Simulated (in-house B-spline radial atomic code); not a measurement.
# Ds⁶⁺: excited configurations, part 2 of 2

Wanted: excitation energies of Ds⁶⁺ as differences of total energies (ΔSCF).

Calculated with an in-house B-spline radial atomic code; Dirac-Coulomb Hartree-Fock. Wanted: excitation energies of Ds⁶⁺ as differences of total energies (ΔSCF). Earlier steps stand in the parts before.

## Step 5: Configuration [Rn] 5f14 6d3 10p1

Settings, as recorded:

```ini
Z = 110
electrons = 104.0
configuration = [Rn] 5f14 6d3 10p1
hamiltonian = dirac
method = hf
spin_polarised = False
nucleus = fermi
rms_radius = 6.0522139476378785
mass_number = 282
atomic_mass = 282.166174
speed_of_light = 137.035999084
```

Main fields:

```text
status: converged
scf [iteration, energy, orbital gradient]:
  - [1, -45009.7288363, 3.72]
  - [2, -45023.8891066, 0.365]
  - [3, -45025.8543018, 0.125]
  - [4, -45025.9876989, 0.0535]
  - [5, -45026.0051229, 0.0117]
  - [6, -45026.0064382, 0.00221]
  - [7, -45026.0064991, 0.000665]
  - [8, -45026.0065089, 5.59e-05]
  - [9, -45026.0065089, 1.1e-06]
energy [hartree]: {"total": -45026.0065089, "kinetic": 62911.6741604, "nuclear": -123124.078376, "coulomb": 15834.6083798, "exact_exchange": -648.210673326}
breit [hartree]: {"gaunt": 82.55397, "retardation": -8.403416, "frequency_dependence": -2.353452}
qed [hartree]: {"self_energy": 78.63167, "uehling": -27.07694, "wichmann_kroll": 1.693572}
recoil [hartree]: 0.04331086
total_with_corrections [hartree]: -44900.9177956
orbitals [hartree, bohr; first row names the columns]:
  - ["name", "occ", "eps", "<r>"]
  - ["1s1/2", 2.0, -6736.9948, 0.010168]
  - ["2s1/2", 2.0, -1367.5028, 0.041708]
  - ["2p1/2", 2.0, -1328.6788, 0.032587]
  - ["2p3/2", 4.0, -968.87111, 0.04558]
  - ["3s1/2", 2.0, -370.62511, 0.11023]
  - ["3p1/2", 2.0, -352.22239, 0.10218]
  - ["3p3/2", 4.0, -264.98617, 0.12526]
  - ["3d3/2", 4.0, -236.71584, 0.10701]
  - ["3d5/2", 6.0, -221.54591, 0.11336]
  - ["4s1/2", 2.0, -108.93863, 0.23681]
  - ["4p1/2", 2.0, -100.02871, 0.23263]
  - ["4p3/2", 4.0, -75.135632, 0.27414]
  - ["4d3/2", 4.0, -61.315436, 0.26602]
  - ["4d5/2", 6.0, -57.194456, 0.27735]
  - ["5s1/2", 2.0, -30.785732, 0.47364]
  - ["5p1/2", 2.0, -26.79901, 0.4829]
  - ["5p3/2", 4.0, -19.859216, 0.56447]
  - ["4f5/2", 6.0, -39.066198, 0.25705]
  - ["4f7/2", 8.0, -37.878135, 0.26233]
  - ["5d3/2", 4.0, -13.980652, 0.60138]
  - ["5d5/2", 6.0, -12.962368, 0.62674]
  - ["6s1/2", 2.0, -8.2449529, 0.97662]
  - ["6p1/2", 2.0, -6.7362987, 1.0364]
  - ["6p3/2", 4.0, -5.1944468, 1.2342]
  - ["5f5/2", 6.0, -5.9708381, 0.73506]
  - ["5f7/2", 8.0, -5.7651958, 0.75207]
  - ["6d3/2", 1.2, -3.4446235, 1.4827]
  - ["6d5/2", 1.8, -3.3138071, 1.5473]
  - ["10p1/2", 0.33333, -0.60273136, 8.6393]
  - ["10p3/2", 0.66667, -0.56351085, 9.2455]
sum_r [bohr^k]: {"-1": 1120.049, "1": 54.12441, "2": 128.6841}
energy_minus_base [hartree]: 2.37631593
energy_minus_base_with_corrections [hartree]: 2.37647421
```

Run time: 1.5 s. Hardware: 1 thread, shared host.

## Step 6: Run with [Xe] 4f13 5d10 5f14 6s2 6p6 6d4 9p1

Changes to the settings of step 5:

```diff
@@ -2,3 +2,3 @@
 electrons = 104.0
-configuration = [Rn] 5f14 6d3 10p1
+configuration = [Xe] 4f13 5d10 5f14 6s2 6p6 6d4 9p1
 hamiltonian = dirac
```

Main fields:

```text
status: converged
scf [iteration, energy, orbital gradient]:
  - [1, -44972.2882485, 3.72]
  - [2, -44988.0647359, 0.471]
  - [3, -44991.7939208, 0.123]
  - [4, -44991.9806756, 0.054]
  - [5, -44992.0011728, 0.0102]
  - [6, -44992.0028156, 0.00344]
  - [7, -44992.0029972, 0.000475]
  - [8, -44992.0029999, 6.21e-05]
  - [9, -44992.0029999, 1.58e-06]
  - [10, -44992.0029999, 2.42e-07]
energy [hartree]: {"total": -44992.0029999, "kinetic": 62884.7083713, "nuclear": -122962.642663, "coulomb": 15729.5712313, "exact_exchange": -643.63993981}
breit [hartree]: {"gaunt": 82.55081, "retardation": -8.405825, "frequency_dependence": -2.355504}
qed [hartree]: {"self_energy": 78.64786, "uehling": -27.081, "wichmann_kroll": 1.693826}
recoil [hartree]: 0.04332501
total_with_corrections [hartree]: -44866.9095121
orbitals [hartree, bohr; first row names the columns]:
  - ["name", "occ", "eps", "<r>"]
  - ["1s1/2", 2.0, -6738.5053, 0.010168]
  - ["2s1/2", 2.0, -1369.1077, 0.041709]
  - ["2p1/2", 2.0, -1330.2592, 0.032589]
  - ["2p3/2", 4.0, -970.48858, 0.045583]
  - ["3s1/2", 2.0, -372.32068, 0.11022]
  - ["3p1/2", 2.0, -353.91085, 0.10217]
  - ["3p3/2", 4.0, -266.65751, 0.12522]
  - ["3d3/2", 4.0, -238.38662, 0.10698]
  - ["3d5/2", 6.0, -223.21678, 0.11332]
  - ["4s1/2", 2.0, -110.29474, 0.23633]
  - ["4p1/2", 2.0, -101.3857, 0.2321]
  - ["4p3/2", 4.0, -76.338313, 0.27329]
  - ["4d3/2", 4.0, -62.520863, 0.26497]
  - ["4d5/2", 6.0, -58.36278, 0.27617]
  - ["5s1/2", 2.0, -31.468053, 0.47062]
  - ["5p1/2", 2.0, -27.466256, 0.47935]
  - ["5p3/2", 4.0, -20.388043, 0.55951]
  - ["4f5/2", 5.5714, -40.390737, 0.25706]
  - ["4f7/2", 7.4286, -39.18764, 0.26231]
  - ["5d3/2", 4.0, -14.46901, 0.594]
  - ["5d5/2", 6.0, -13.420395, 0.6187]
  - ["5f5/2", 6.0, -6.337678, 0.71444]
  - ["5f7/2", 8.0, -6.1191151, 0.73033]
  - ["6s1/2", 2.0, -8.4487191, 0.96459]
  - ["6p1/2", 2.0, -6.9204874, 1.0219]
  - ["6p3/2", 4.0, -5.3218009, 1.2145]
  - ["6d3/2", 1.6, -3.504514, 1.4491]
  - ["6d5/2", 2.4, -3.362559, 1.513]
  - ["9p1/2", 0.33333, -0.85927735, 6.0545]
  - ["9p3/2", 0.66667, -0.79269366, 6.5667]
sum_r [bohr^k]: {"-1": 1118.582, "1": 52.04461, "2": 84.21385}
energy_minus_base [hartree]: 36.3798249
energy_minus_base_with_corrections [hartree]: 36.3847576
```

Run time: 1.6 s. Hardware: 1 thread, shared host.

## Step 7: [Xe] 4f13 5d10 5f14 6s2 6p6 6d4 9s1

Changes to the settings of step 6:

```diff
@@ -2,3 +2,3 @@
 electrons = 104.0
-configuration = [Xe] 4f13 5d10 5f14 6s2 6p6 6d4 9p1
+configuration = [Xe] 4f13 5d10 5f14 6s2 6p6 6d4 9s1
 hamiltonian = dirac
```

Main fields:

```text
status: converged
scf [iteration, energy, orbital gradient]:
  - [1, -44972.4226271, 3.72]
  - [2, -44988.2939269, 0.472]
  - [3, -44991.9274529, 0.126]
  - [4, -44992.1114885, 0.054]
  - [5, -44992.1318522, 0.01]
  - [6, -44992.1334583, 0.00346]
  - [7, -44992.1336405, 0.000449]
  - [8, -44992.1336428, 5.47e-05]
  - [9, -44992.1336428, 1.52e-06]
  - [10, -44992.1336428, 2.47e-07]
energy [hartree]: {"total": -44992.1336429, "kinetic": 62885.021755, "nuclear": -122965.396734, "coulomb": 15731.8837543, "exact_exchange": -643.642417919}
breit [hartree]: {"gaunt": 82.55079, "retardation": -8.405805, "frequency_dependence": -2.355431}
qed [hartree]: {"self_energy": 78.6487, "uehling": -27.08136, "wichmann_kroll": 1.693845}
recoil [hartree]: 0.0433252
total_with_corrections [hartree]: -44867.0395751
orbitals [hartree, bohr; first row names the columns]:
  - ["name", "occ", "eps", "<r>"]
  - ["1s1/2", 2.0, -6738.4828, 0.010168]
  - ["2s1/2", 2.0, -1369.0854, 0.041709]
  - ["2p1/2", 2.0, -1330.2366, 0.032589]
  - ["2p3/2", 4.0, -970.46604, 0.045583]
  - ["3s1/2", 2.0, -372.29834, 0.11022]
  - ["3p1/2", 2.0, -353.88822, 0.10217]
  - ["3p3/2", 4.0, -266.63488, 0.12523]
  - ["3d3/2", 4.0, -238.36403, 0.10698]
  - ["3d5/2", 6.0, -223.19419, 0.11332]
  - ["4s1/2", 2.0, -110.27242, 0.23633]
  - ["4p1/2", 2.0, -101.36303, 0.2321]
  - ["4p3/2", 4.0, -76.315671, 0.27329]
  - ["4d3/2", 4.0, -62.498257, 0.26497]
  - ["4d5/2", 6.0, -58.340181, 0.27617]
  - ["5s1/2", 2.0, -31.445905, 0.47061]
  - ["5p1/2", 2.0, -27.443598, 0.47936]
  - ["5p3/2", 4.0, -20.365518, 0.55953]
  - ["4f5/2", 5.5714, -40.36813, 0.25706]
  - ["4f7/2", 7.4286, -39.165036, 0.26231]
  - ["5d3/2", 4.0, -14.44654, 0.594]
  - ["5d5/2", 6.0, -13.39798, 0.61871]
  - ["5f5/2", 6.0, -6.3152885, 0.71446]
  - ["5f7/2", 8.0, -6.0967459, 0.73035]
  - ["6s1/2", 2.0, -8.4271295, 0.96451]
  - ["6p1/2", 2.0, -6.8980832, 1.022]
  - ["6p3/2", 4.0, -5.2999516, 1.2148]
  - ["6d3/2", 1.6, -3.4829968, 1.4494]
  - ["6d5/2", 2.4, -3.3412589, 1.5133]
  - ["9s1/2", 1.0, -0.94556909, 5.6241]
sum_r [bohr^k]: {"-1": 1118.607, "1": 51.27564, "2": 73.78293}
energy_minus_base [hartree]: 36.249182
energy_minus_base_with_corrections [hartree]: 36.2546946
```

Run time: 1.6 s. Hardware: 1 thread, shared host.

## Step 8: The excitation energies

What follows sums up all 2 parts.

| net move | configuration | energy above the reference (eV) | with Breit, QED, recoil (eV) | largest <r> (bohr) |
| --- | --- | --- | --- | --- |
| 6d → 10p | [Rn] 5f14 6d3 10p1 | 64.663 | 64.667 | 9.25 |
| 6p → 9p | [Xe] 4f14 5d10 5f14 6s2 6p5 6d4 9p1 | 120.59 | 120.27 | 6.60 |
| 5f → 10p | [Rn] 5f13 6d4 10p1 | 126.55 | 126.83 | 9.20 |
| 4f → 9s | [Xe] 4f13 5d10 5f14 6s2 6p6 6d4 9s1 | 986.39 | 986.54 | 5.62 |
| 4f → 9p | [Xe] 4f13 5d10 5f14 6s2 6p6 6d4 9p1 | 989.95 | 990.08 | 6.57 |
| 4f → 10s | [Xe] 4f13 5d10 5f14 6s2 6p6 6d4 10s1 | 994.21 | 994.35 | 8.04 |

Quantum defects of the promoted electron, δ = n − ζ/√(−2ε) with ζ = 7 and ε its orbital energy in hartree:

| promotion | δ |
| --- | --- |
| 6d → 10p | 3.481 |
| 6p → 9p | 3.502 |
| 5f → 10p | 3.499 |
| 4f → 9s | 3.910 |
| 4f → 9p | 3.517 |
| 4f → 10s | 3.898 |

What this shows: The energies run from 64.663 eV (6d → 10p) to 994.21 eV (4f → 10s). 5 of them lie more than 2 % above the ionisation threshold that Koopmans' theorem gives (79.554 eV), where such states can decay by emitting an electron. Of those tabulated, the defect is largest for 9s (3.91) and least for 10p (3.48): low angular momentum penetrates the core, high angular momentum stays outside it. Two partly filled shells share a symmetry and can mix in the average, which may lower the energy, for: 6p → 9p. These are averages over configurations, without correlation, not spectroscopic levels.
